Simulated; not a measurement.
**Alloy of Ge and Sn (120 of 128 Ge sites exchanged), 128 atoms**

How does this alloy cell relax, and what gap do PBEsol and r²SCAN give?

Method: density functional theory, PAW datasets, plane waves.

## (1) The system as built

128 atoms (120 Sn, 8 Ge); a = 18.350 Å, b = 18.350 Å, c = 18.350 Å, α = 60.00°, β = 60.00°, γ = 60.00°. All atoms were shaken off their sites by about 0.02 Å along each axis.

Plan of the steps: (2) PBEsol cell relaxation at the single k point (½, ½, ½), on 1 × NVIDIA GB200 with 8 threads of Arm Neoverse-V2; (3) r²SCAN single point at the Γ point alone, on 1 × NVIDIA GB200 with 8 threads of Arm Neoverse-V2.

## (2) PBEsol relaxation of the cell and the positions

File in.yaml:

```yaml
crystal:
  lattice:
    - [0.000000, 12.975336, 12.975336]
    - [12.975336, 0.000000, 12.975336]
    - [12.975336, 12.975336, 0.000000]
  atoms:
    - { symbol: Sn, position: [0.000698, 0.998780, 0.998667] }
    - { symbol: Sn, position: [0.501219, 0.999576, 0.999658] }
    - { symbol: Sn, position: [0.000971, 0.499962, 0.999792] }
    - { symbol: Sn, position: [0.000047, 0.000869, 0.499322] }
    - { symbol: Sn, position: [0.250930, 0.250743, 0.248891] }
    - { symbol: Sn, position: [0.499025, 0.500930, 0.998542] }
    - { symbol: Sn, position: [0.500504, 0.997819, 0.501758] }
    - { symbol: Sn, position: [0.748394, 0.248262, 0.250073] }
    - { symbol: Sn, position: [0.000422, 0.501529, 0.499768] }
    - { symbol: Sn, position: [0.248180, 0.750287, 0.250639] }
    - { symbol: Sn, position: [0.252023, 0.251114, 0.748526] }
    - { symbol: Sn, position: [0.498773, 0.500668, 0.501312] }
    - { symbol: Sn, position: [0.750579, 0.750692, 0.249514] }
    - { symbol: Sn, position: [0.750862, 0.251986, 0.747108] }
    - { symbol: Sn, position: [0.251260, 0.752022, 0.748671] }
    - { symbol: Sn, position: [0.752028, 0.748452, 0.747976] }
    - { symbol: Sn, position: [0.060739, 0.061984, 0.061295] }
    - { symbol: Sn, position: [0.563121, 0.062033, 0.063317] }
    - { symbol: Sn, position: [0.062649, 0.560328, 0.061806] }
    - { symbol: Sn, position: [0.063101, 0.061603, 0.561388] }
    - { symbol: Sn, position: [0.311361, 0.314444, 0.310860] }
    - { symbol: Sn, position: [0.563055, 0.564033, 0.061120] }
    - { symbol: Sn, position: [0.561715, 0.060849, 0.562742] }
    - { symbol: Sn, position: [0.809251, 0.312754, 0.315505] }
    - { symbol: Sn, position: [0.061237, 0.565596, 0.563182] }
    - { symbol: Sn, position: [0.313021, 0.811123, 0.313565] }
    - { symbol: Sn, position: [0.311315, 0.314093, 0.813033] }
    - { symbol: Sn, position: [0.563154, 0.563764, 0.560558] }
    - { symbol: Sn, position: [0.812749, 0.812981, 0.313311] }
    - { symbol: Sn, position: [0.812999, 0.312309, 0.812804] }
    - { symbol: Sn, position: [0.311045, 0.811708, 0.814807] }
    - { symbol: Sn, position: [0.811984, 0.812403, 0.812172] }
    - { symbol: Sn, position: [0.999281, 0.999570, 0.251498] }
    - { symbol: Sn, position: [0.250454, 0.251945, 0.999284] }
    - { symbol: Sn, position: [0.498566, 0.998746, 0.251426] }
    - { symbol: Sn, position: [0.751937, 0.249421, 0.999988] }
    - { symbol: Sn, position: [0.000738, 0.498411, 0.248941] }
    - { symbol: Sn, position: [0.249521, 0.750935, 0.998166] }
    - { symbol: Sn, position: [0.000804, 0.000808, 0.749856] }
    - { symbol: Sn, position: [0.249623, 0.251027, 0.500187] }
    - { symbol: Sn, position: [0.499317, 0.499827, 0.250343] }
    - { symbol: Sn, position: [0.750438, 0.749501, 0.000519] }
    - { symbol: Sn, position: [0.501518, 0.998720, 0.750267] }
    - { symbol: Sn, position: [0.749981, 0.250020, 0.500235] }
    - { symbol: Sn, position: [0.248914, 0.749203, 0.501169] }
    - { symbol: Sn, position: [0.500127, 0.501640, 0.748082] }
    - { symbol: Sn, position: [0.063575, 0.062881, 0.311027] }
    - { symbol: Sn, position: [0.315477, 0.311820, 0.061404] }
    - { symbol: Sn, position: [0.560303, 0.063420, 0.313727] }
    - { symbol: Sn, position: [0.812456, 0.311780, 0.063088] }
    - { symbol: Sn, position: [0.061550, 0.564741, 0.311157] }
    - { symbol: Sn, position: [0.313103, 0.813704, 0.060609] }
    - { symbol: Sn, position: [0.059453, 0.063540, 0.815121] }
    - { symbol: Sn, position: [0.311450, 0.313550, 0.561723] }
    - { symbol: Sn, position: [0.564713, 0.561597, 0.311087] }
    - { symbol: Sn, position: [0.813878, 0.812155, 0.061536] }
    - { symbol: Sn, position: [0.561140, 0.064016, 0.811319] }
    - { symbol: Sn, position: [0.811380, 0.311937, 0.562793] }
    - { symbol: Sn, position: [0.062076, 0.563967, 0.812014] }
    - { symbol: Sn, position: [0.309966, 0.813834, 0.563102] }
    - { symbol: Sn, position: [0.563298, 0.562860, 0.813146] }
    - { symbol: Sn, position: [0.811651, 0.814055, 0.563099] }
    - { symbol: Sn, position: [0.001896, 0.248449, 0.998212] }
    - { symbol: Sn, position: [0.250117, 0.000214, 0.251486] }
    - { symbol: Sn, position: [0.500408, 0.250269, 0.998829] }
    - { symbol: Sn, position: [0.750758, 0.999848, 0.249402] }
    - { symbol: Sn, position: [0.001908, 0.749049, 0.000462] }
    - { symbol: Sn, position: [0.998871, 0.251087, 0.500893] }
    - { symbol: Sn, position: [0.250709, 0.497259, 0.251925] }
    - { symbol: Sn, position: [0.499471, 0.748968, 0.999541] }
    - { symbol: Sn, position: [0.248692, 0.000280, 0.750387] }
    - { symbol: Sn, position: [0.498662, 0.251583, 0.498953] }
    - { symbol: Sn, position: [0.748694, 0.500370, 0.250249] }
    - { symbol: Sn, position: [0.748928, 0.000534, 0.750993] }
    - { symbol: Sn, position: [0.998639, 0.750899, 0.501983] }
    - { symbol: Sn, position: [0.249198, 0.502644, 0.749318] }
    - { symbol: Sn, position: [0.500268, 0.749635, 0.501054] }
    - { symbol: Sn, position: [0.749801, 0.500444, 0.751040] }
    - { symbol: Sn, position: [0.062013, 0.311243, 0.063215] }
    - { symbol: Sn, position: [0.313252, 0.062994, 0.310856] }
    - { symbol: Sn, position: [0.812498, 0.062302, 0.314619] }
    - { symbol: Sn, position: [0.061934, 0.815099, 0.061725] }
    - { symbol: Sn, position: [0.064146, 0.313528, 0.561301] }
    - { symbol: Sn, position: [0.311963, 0.563203, 0.314919] }
    - { symbol: Sn, position: [0.561109, 0.812530, 0.063803] }
    - { symbol: Sn, position: [0.311427, 0.063350, 0.812354] }
    - { symbol: Sn, position: [0.564776, 0.312070, 0.560364] }
    - { symbol: Sn, position: [0.813487, 0.562897, 0.313400] }
    - { symbol: Sn, position: [0.813789, 0.061734, 0.811472] }
    - { symbol: Sn, position: [0.063183, 0.812838, 0.562557] }
    - { symbol: Sn, position: [0.313301, 0.563535, 0.812899] }
    - { symbol: Sn, position: [0.814626, 0.557945, 0.815389] }
    - { symbol: Sn, position: [0.249865, 0.001158, 0.998981] }
    - { symbol: Sn, position: [0.749090, 0.000659, 0.002207] }
    - { symbol: Sn, position: [0.999706, 0.250509, 0.250961] }
    - { symbol: Sn, position: [0.251177, 0.499690, 0.998824] }
    - { symbol: Sn, position: [0.248813, 0.998931, 0.501360] }
    - { symbol: Sn, position: [0.502751, 0.247475, 0.250530] }
    - { symbol: Sn, position: [0.750430, 0.000017, 0.499278] }
    - { symbol: Sn, position: [0.998797, 0.750591, 0.250205] }
    - { symbol: Sn, position: [0.000471, 0.248825, 0.751275] }
    - { symbol: Sn, position: [0.248615, 0.500563, 0.500898] }
    - { symbol: Sn, position: [0.499761, 0.752417, 0.249417] }
    - { symbol: Sn, position: [0.499297, 0.249334, 0.750300] }
    - { symbol: Sn, position: [0.999734, 0.750440, 0.750271] }
    - { symbol: Sn, position: [0.499771, 0.751374, 0.748872] }
    - { symbol: Sn, position: [0.311838, 0.061728, 0.062155] }
    - { symbol: Sn, position: [0.812146, 0.063637, 0.060688] }
    - { symbol: Sn, position: [0.062071, 0.315506, 0.310772] }
    - { symbol: Sn, position: [0.315155, 0.563066, 0.060572] }
    - { symbol: Sn, position: [0.311934, 0.063166, 0.562725] }
    - { symbol: Sn, position: [0.562265, 0.313570, 0.313420] }
    - { symbol: Sn, position: [0.814377, 0.560534, 0.061660] }
    - { symbol: Sn, position: [0.812405, 0.062288, 0.563431] }
    - { symbol: Sn, position: [0.062026, 0.313327, 0.812730] }
    - { symbol: Sn, position: [0.311878, 0.559311, 0.564519] }
    - { symbol: Sn, position: [0.561924, 0.311134, 0.811441] }
    - { symbol: Sn, position: [0.814321, 0.562252, 0.561619] }
    - { symbol: Sn, position: [0.065013, 0.812282, 0.811413] }
    - { symbol: Sn, position: [0.560116, 0.813129, 0.813781] }
    - { symbol: Ge, position: [0.000051, 0.498420, 0.751625] }
    - { symbol: Ge, position: [0.749248, 0.750554, 0.501184] }
    - { symbol: Ge, position: [0.562503, 0.312491, 0.061920] }
    - { symbol: Ge, position: [0.563301, 0.810556, 0.561034] }
    - { symbol: Ge, position: [0.751899, 0.498124, 0.002094] }
    - { symbol: Ge, position: [0.748339, 0.500834, 0.499230] }
    - { symbol: Ge, position: [0.061374, 0.812970, 0.311976] }
    - { symbol: Ge, position: [0.561933, 0.811897, 0.313283] }
kpoints:
  mp_grid: { grid: [1, 1, 1], shift: [0.5, 0.5, 0.5] }
hamiltonian:
  xc: pbesol
scf:
  occupations: { method: fermi_dirac, width: 0.01 }
relax:
  f_tol: 0.03
  max_steps: 80
  escape_saddle: false
  adjacent_minimum: "off"
  cell: { fix: [shape] }
output:
  forces: true
  eigenvalues: true
  populations: true
```

Command:

```console
$ dft run in.yaml --threads 8 --pin off --max-ram 118750MiB --runs-dir r --events-out ev --progress --plain --backend cuda --devices 0, --max-vram 170GiB
```

The log of this run was not kept. Its report gave:

```tsv
item	value
plane waves	85275
k points	1
bands	1076
electrons	1792
SCF iterations of the last step	5
free energy (eV)	-747996.3437
E at zero smearing (eV)	-747996.3331
Fermi energy (eV)	7.334
largest force (eV/Å)	0.008 on atom 122
pressure (GPa)	0.00
```

Wall time 13 s (1 × NVIDIA GB200 with 8 threads of Arm Neoverse-V2, shared host); peak host memory 3.6 GiB.

Recorded steps of the relaxation (solves on a freshly chosen basis count as rows, and their energies jump a little):

```tsv
accepted step	energy change (eV)	largest force component (eV/Å)	SCF cycles	pressure (GPa)
1	0.000	0.950	9	0.13
2	-1.578	0.518	7	-0.13
3	-2.108	0.060	6	0.04
4	-2.115	0.109	7	-0.01
5	-2.119	0.005	6	0.00
6	-2.118	0.005	5	0.00
```

Largest shifts, less the median shift:

```tsv
atom	shift (Å)	dx	dy	dz
Sn62	0.215	-0.147	-0.102	-0.120
Sn118	0.187	0.052	-0.178	-0.024
Sn77	0.180	-0.020	0.032	0.175
Sn58	0.172	0.101	-0.069	0.121
Sn106	0.161	-0.130	-0.054	0.078
Sn65	0.161	0.098	0.111	0.064
Sn59	0.156	-0.096	-0.074	-0.098
Sn75	0.154	-0.114	-0.103	0.000
```

|  | before | after | change |
| --- | --- | --- | --- |
| a (Å) | 18.350 | 18.341 | -0.05 % |
| b (Å) | 18.350 | 18.341 | -0.05 % |
| c (Å) | 18.350 | 18.341 | -0.05 % |
| volume (Å³/atom) | 34.133 | 34.085 | -0.14 % |

Bonds in the relaxed cell, counted within a distance cut:

```tsv
pair	count	mean (Å)	spread (Å)	least	most
Ge–Sn	30	2.691	0.013	2.670	2.718
Sn–Sn	225	2.826	0.013	2.802	2.866
```

Some levels are filled in part, so no gap can be read from this run.

## (3) r²SCAN single point

File in.yaml:

```yaml
crystal:
  lattice:
    - [0.000000, 12.969225, 12.969225]
    - [12.969225, 0.000000, 12.969225]
    - [12.969225, 12.969225, 0.000000]
  atoms:
    - { symbol: Sn, position: [0.998825, 0.000897, 0.999869] }
    - { symbol: Sn, position: [0.500271, 0.001011, 0.000233] }
    - { symbol: Sn, position: [0.998179, 0.499880, 0.998027] }
    - { symbol: Sn, position: [0.000372, 0.999793, 0.499717] }
    - { symbol: Sn, position: [0.251128, 0.248997, 0.250116] }
    - { symbol: Sn, position: [0.504425, 0.492313, 0.002148] }
    - { symbol: Sn, position: [0.505866, 0.989854, 0.501071] }
    - { symbol: Sn, position: [0.750898, 0.250875, 0.247923] }
    - { symbol: Sn, position: [0.994921, 0.502856, 0.501610] }
    - { symbol: Sn, position: [0.241769, 0.752473, 0.253066] }
    - { symbol: Sn, position: [0.247834, 0.251917, 0.750072] }
    - { symbol: Sn, position: [0.501658, 0.500716, 0.500645] }
    - { symbol: Sn, position: [0.742092, 0.751830, 0.256011] }
    - { symbol: Sn, position: [0.749892, 0.252671, 0.747775] }
    - { symbol: Sn, position: [0.251058, 0.750307, 0.748605] }
    - { symbol: Sn, position: [0.752513, 0.746325, 0.748180] }
    - { symbol: Sn, position: [0.061424, 0.062436, 0.063723] }
    - { symbol: Sn, position: [0.562705, 0.062752, 0.064742] }
    - { symbol: Sn, position: [0.060252, 0.562447, 0.063203] }
    - { symbol: Sn, position: [0.061252, 0.064176, 0.562384] }
    - { symbol: Sn, position: [0.314742, 0.312333, 0.311055] }
    - { symbol: Sn, position: [0.572348, 0.558300, 0.058583] }
    - { symbol: Sn, position: [0.562237, 0.061117, 0.562288] }
    - { symbol: Sn, position: [0.812037, 0.312606, 0.312866] }
    - { symbol: Sn, position: [0.057240, 0.561291, 0.570729] }
    - { symbol: Sn, position: [0.313167, 0.812037, 0.312264] }
    - { symbol: Sn, position: [0.312477, 0.312603, 0.812619] }
    - { symbol: Sn, position: [0.571147, 0.563882, 0.557679] }
    - { symbol: Sn, position: [0.807892, 0.810037, 0.323036] }
    - { symbol: Sn, position: [0.810099, 0.314378, 0.813668] }
    - { symbol: Sn, position: [0.316467, 0.812535, 0.809041] }
    - { symbol: Sn, position: [0.811928, 0.812713, 0.811129] }
    - { symbol: Sn, position: [0.002592, 0.990820, 0.252833] }
    - { symbol: Sn, position: [0.251124, 0.250007, 0.000462] }
    - { symbol: Sn, position: [0.503369, 0.991328, 0.253053] }
    - { symbol: Sn, position: [0.741904, 0.254096, 0.002743] }
    - { symbol: Sn, position: [0.996737, 0.502190, 0.252511] }
    - { symbol: Sn, position: [0.252005, 0.749322, 0.998082] }
    - { symbol: Sn, position: [0.999978, 0.999841, 0.750113] }
    - { symbol: Sn, position: [0.251819, 0.248318, 0.499352] }
    - { symbol: Sn, position: [0.501088, 0.502101, 0.247908] }
    - { symbol: Sn, position: [0.750112, 0.747945, 0.999563] }
    - { symbol: Sn, position: [0.499950, 0.999306, 0.750107] }
    - { symbol: Sn, position: [0.750482, 0.251233, 0.500580] }
    - { symbol: Sn, position: [0.250413, 0.750463, 0.500108] }
    - { symbol: Sn, position: [0.502379, 0.501068, 0.746898] }
    - { symbol: Sn, position: [0.062112, 0.061082, 0.311971] }
    - { symbol: Sn, position: [0.314756, 0.313060, 0.062525] }
    - { symbol: Sn, position: [0.562418, 0.061888, 0.312209] }
    - { symbol: Sn, position: [0.808673, 0.320900, 0.059530] }
    - { symbol: Sn, position: [0.062586, 0.564905, 0.313736] }
    - { symbol: Sn, position: [0.311559, 0.811520, 0.064352] }
    - { symbol: Sn, position: [0.062360, 0.064086, 0.812265] }
    - { symbol: Sn, position: [0.312230, 0.312842, 0.562496] }
    - { symbol: Sn, position: [0.562680, 0.564414, 0.312876] }
    - { symbol: Sn, position: [0.810265, 0.810998, 0.066004] }
    - { symbol: Sn, position: [0.562203, 0.062773, 0.812422] }
    - { symbol: Sn, position: [0.809548, 0.323094, 0.559337] }
    - { symbol: Sn, position: [0.059175, 0.559313, 0.809204] }
    - { symbol: Sn, position: [0.318016, 0.812245, 0.560253] }
    - { symbol: Sn, position: [0.563553, 0.562519, 0.812907] }
    - { symbol: Sn, position: [0.808779, 0.807669, 0.558103] }
    - { symbol: Sn, position: [0.997566, 0.252423, 0.998944] }
    - { symbol: Sn, position: [0.249801, 0.999720, 0.250624] }
    - { symbol: Sn, position: [0.503427, 0.252229, 0.004333] }
    - { symbol: Sn, position: [0.749522, 0.998088, 0.251974] }
    - { symbol: Sn, position: [0.998885, 0.750287, 0.002056] }
    - { symbol: Sn, position: [0.998043, 0.252695, 0.499851] }
    - { symbol: Sn, position: [0.250057, 0.499811, 0.250214] }
    - { symbol: Sn, position: [0.500955, 0.747357, 0.000851] }
    - { symbol: Sn, position: [0.250065, 0.000062, 0.749596] }
    - { symbol: Sn, position: [0.499790, 0.249314, 0.498876] }
    - { symbol: Sn, position: [0.750357, 0.500236, 0.249513] }
    - { symbol: Sn, position: [0.749895, 0.000401, 0.749738] }
    - { symbol: Sn, position: [0.999093, 0.750445, 0.493555] }
    - { symbol: Sn, position: [0.247895, 0.500196, 0.750126] }
    - { symbol: Sn, position: [0.509104, 0.754342, 0.494704] }
    - { symbol: Sn, position: [0.751285, 0.502422, 0.747473] }
    - { symbol: Sn, position: [0.062772, 0.312275, 0.062431] }
    - { symbol: Sn, position: [0.314802, 0.060533, 0.312561] }
    - { symbol: Sn, position: [0.814185, 0.061716, 0.311655] }
    - { symbol: Sn, position: [0.062340, 0.812640, 0.065476] }
    - { symbol: Sn, position: [0.062192, 0.313912, 0.562475] }
    - { symbol: Sn, position: [0.311075, 0.564120, 0.312916] }
    - { symbol: Sn, position: [0.562386, 0.812699, 0.064675] }
    - { symbol: Sn, position: [0.311739, 0.063581, 0.812381] }
    - { symbol: Sn, position: [0.562645, 0.312424, 0.562433] }
    - { symbol: Sn, position: [0.807219, 0.562274, 0.320528] }
    - { symbol: Sn, position: [0.812319, 0.064196, 0.811398] }
    - { symbol: Sn, position: [0.061309, 0.811984, 0.560673] }
    - { symbol: Sn, position: [0.313219, 0.562577, 0.811197] }
    - { symbol: Sn, position: [0.817615, 0.557223, 0.817381] }
    - { symbol: Sn, position: [0.249628, 0.999831, 0.999991] }
    - { symbol: Sn, position: [0.750273, 0.999851, 0.999809] }
    - { symbol: Sn, position: [0.999777, 0.249432, 0.250216] }
    - { symbol: Sn, position: [0.249441, 0.500852, 0.999845] }
    - { symbol: Sn, position: [0.249603, 0.000339, 0.500226] }
    - { symbol: Sn, position: [0.503009, 0.251621, 0.241711] }
    - { symbol: Sn, position: [0.749809, 0.997481, 0.499816] }
    - { symbol: Sn, position: [0.999136, 0.753306, 0.255749] }
    - { symbol: Sn, position: [0.998447, 0.252367, 0.750774] }
    - { symbol: Sn, position: [0.247074, 0.500446, 0.501927] }
    - { symbol: Sn, position: [0.502712, 0.753194, 0.254345] }
    - { symbol: Sn, position: [0.500155, 0.250510, 0.750894] }
    - { symbol: Sn, position: [0.999651, 0.748008, 0.749099] }
    - { symbol: Sn, position: [0.505796, 0.751404, 0.738710] }
    - { symbol: Sn, position: [0.312474, 0.062234, 0.062810] }
    - { symbol: Sn, position: [0.810542, 0.064340, 0.063845] }
    - { symbol: Sn, position: [0.062825, 0.313217, 0.312155] }
    - { symbol: Sn, position: [0.315385, 0.561006, 0.062632] }
    - { symbol: Sn, position: [0.316613, 0.059333, 0.562171] }
    - { symbol: Sn, position: [0.562649, 0.313090, 0.310542] }
    - { symbol: Sn, position: [0.809564, 0.559162, 0.060088] }
    - { symbol: Sn, position: [0.812610, 0.062266, 0.561953] }
    - { symbol: Sn, position: [0.059372, 0.321415, 0.809958] }
    - { symbol: Sn, position: [0.313266, 0.562603, 0.562430] }
    - { symbol: Sn, position: [0.562407, 0.312958, 0.814990] }
    - { symbol: Sn, position: [0.804570, 0.570149, 0.557628] }
    - { symbol: Sn, position: [0.062466, 0.811308, 0.812752] }
    - { symbol: Sn, position: [0.563641, 0.810879, 0.811287] }
    - { symbol: Ge, position: [0.997197, 0.500453, 0.751086] }
    - { symbol: Ge, position: [0.740489, 0.750828, 0.502018] }
    - { symbol: Ge, position: [0.563318, 0.313085, 0.062639] }
    - { symbol: Ge, position: [0.571789, 0.809895, 0.557868] }
    - { symbol: Ge, position: [0.751882, 0.499490, 0.997767] }
    - { symbol: Ge, position: [0.749431, 0.502259, 0.499628] }
    - { symbol: Ge, position: [0.062336, 0.811459, 0.314205] }
    - { symbol: Ge, position: [0.563137, 0.812926, 0.315098] }
kpoints:
  mp_grid: { grid: [1, 1, 1] }
hamiltonian:
  xc: r2scan
scf:
  occupations: { method: fermi_dirac, width: 0.01 }
output:
  forces: true
  eigenvalues: true
  populations: true
  eigenstates: { kpoints: [[0, 0, 0]], e_range: [-6.0, 6.0], localisation: true }
```

Command:

```console
$ dft run in.yaml --threads 8 --pin off --max-ram 118750MiB --runs-dir r --events-out ev --progress --plain --backend cuda --devices 0, --max-vram 170GiB
```

From the report of the run (the log itself wasn't saved):

```tsv
item	value
plane waves	110947
k points	1
bands	1076
electrons	1792
SCF iterations	12
free energy (eV)	-759046.1655
E at zero smearing (eV)	-759046.1425
Fermi energy (eV)	7.561
largest force (eV/Å)	0.101 on atom 111
```

Wall time 18 s (1 × NVIDIA GB200 with 8 threads of Arm Neoverse-V2, shared host); peak host memory 11 GiB.

Levels at the Fermi energy are partly filled, so no gap is read here.

The largest force by r²SCAN is 0.10 eV/Å, on Sn111: the geometry is not this level's minimum.

## (4) Summary of results

```
             level        time
PBEsol, relaxation  13 s (GPU)
            r²SCAN  18 s (GPU)
```

| quantity | value |
| --- | --- |
| relaxation | 6 recorded steps, 2.12 eV gained |
| largest shift | 0.22 Å (Sn62) |
| relaxed cell | a = 18.341 Å, b = 18.341 Å, c = 18.341 Å, α = 60.00°, β = 60.00°, γ = 60.00° |
| mean bonds | Ge–Sn 2.691, Sn–Sn 2.826 Å |

**What this shows.** No level run gives a gap: levels at the Fermi energy are partly filled. Relaxation gains 2.12 eV, with shifts up to 0.22 Å (Sn62), while the volume changes by -0.1 %. The mean lengths of the listed bonds run from Ge–Sn 2.69 Å to Sn–Sn 2.83 Å.
